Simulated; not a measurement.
# CdHF6: the cost of one run

Program: an electronic-structure code. Level of theory: reference: DFT r2SCAN, plane waves, PAW, scalar-relativistic, no spin polarisation. These are calculated values, not measurements.

1 further run of the same task is left out (it didn't finish).

**1. Starting point**

It takes space group R-3 (No. 148, trigonal). Conventional cell: a = 5.280 Å, b = 5.280 Å, c = 13.978 Å, α = 90.00°, β = 90.00°, γ = 120.00°. F (site symmetry 1) has 1 Cd at 1.87 Å as nearest neighbours. Around Cd (site symmetry -3) lie 6 F at 1.87 Å. Around H (site symmetry -3) lie 6 F at 2.39 Å.

Coordinates:

```
F Cd H
1.0
     5.27996    0.00000    0.00000
    -2.63998    4.57258    0.00000
    -2.63998    1.52419    4.65936
F Cd H
6 1 1
Direct
  0.38500 0.96000 0.21000
  0.04000 0.21500 0.21000
  0.78500 0.61500 0.21000
  0.61500 0.04000 0.79000
  0.96000 0.78500 0.79000
  0.21500 0.38500 0.79000
  0.00000 0.00000 0.00000
  0.50000 0.50000 0.50000
```

**2. Reference**

The input, input.yaml:

```yaml
crystal:
  lattice:
    - [5.279957, 0.0, 0.0]
    - [-2.639979, 4.572581, 0.0]
    - [-2.639979, 1.524194, 4.659365]
  atoms:
    - { symbol: F, position: [0.385, 0.96, 0.21] }
    - { symbol: F, position: [0.04, 0.215, 0.21] }
    - { symbol: F, position: [0.785, 0.615, 0.21] }
    - { symbol: F, position: [0.615, 0.04, 0.79] }
    - { symbol: F, position: [0.96, 0.785, 0.79] }
    - { symbol: F, position: [0.215, 0.385, 0.79] }
    - { symbol: Cd, position: [0.0, 0.0, 0.0] }
    - { symbol: H, position: [0.5, 0.5, 0.5] }
  symmetry: { tolerance: 0.0003 }
kpoints:
  mp_grid: { grid: [4, 4, 4], shift: [0, 0, 0] }
magnetization:
  spin_polarized: false
scf:
  occupations: { method: fermi_dirac }
hamiltonian:
  pseudopotentials: { kind: paw }
  xc: r2scan
total_charge: 1
basis:
  ecutwfc: 500
output:
  forces: true
  stress: true
  eigenvalues: true
relax:
  max_steps: 40
  cell: {}
```

Launch:

```console
$ dft run input.yaml --threads 1 --pin off --max-ram 2560MiB --backend cpu --events-out ev --progress --plain --runs-dir out
```

**Question.** How long does this run take on 1 thread of Arm Neoverse V2, shared host, and how much memory does it need?

About 1.9 min, with a peak of 0.71 GiB.
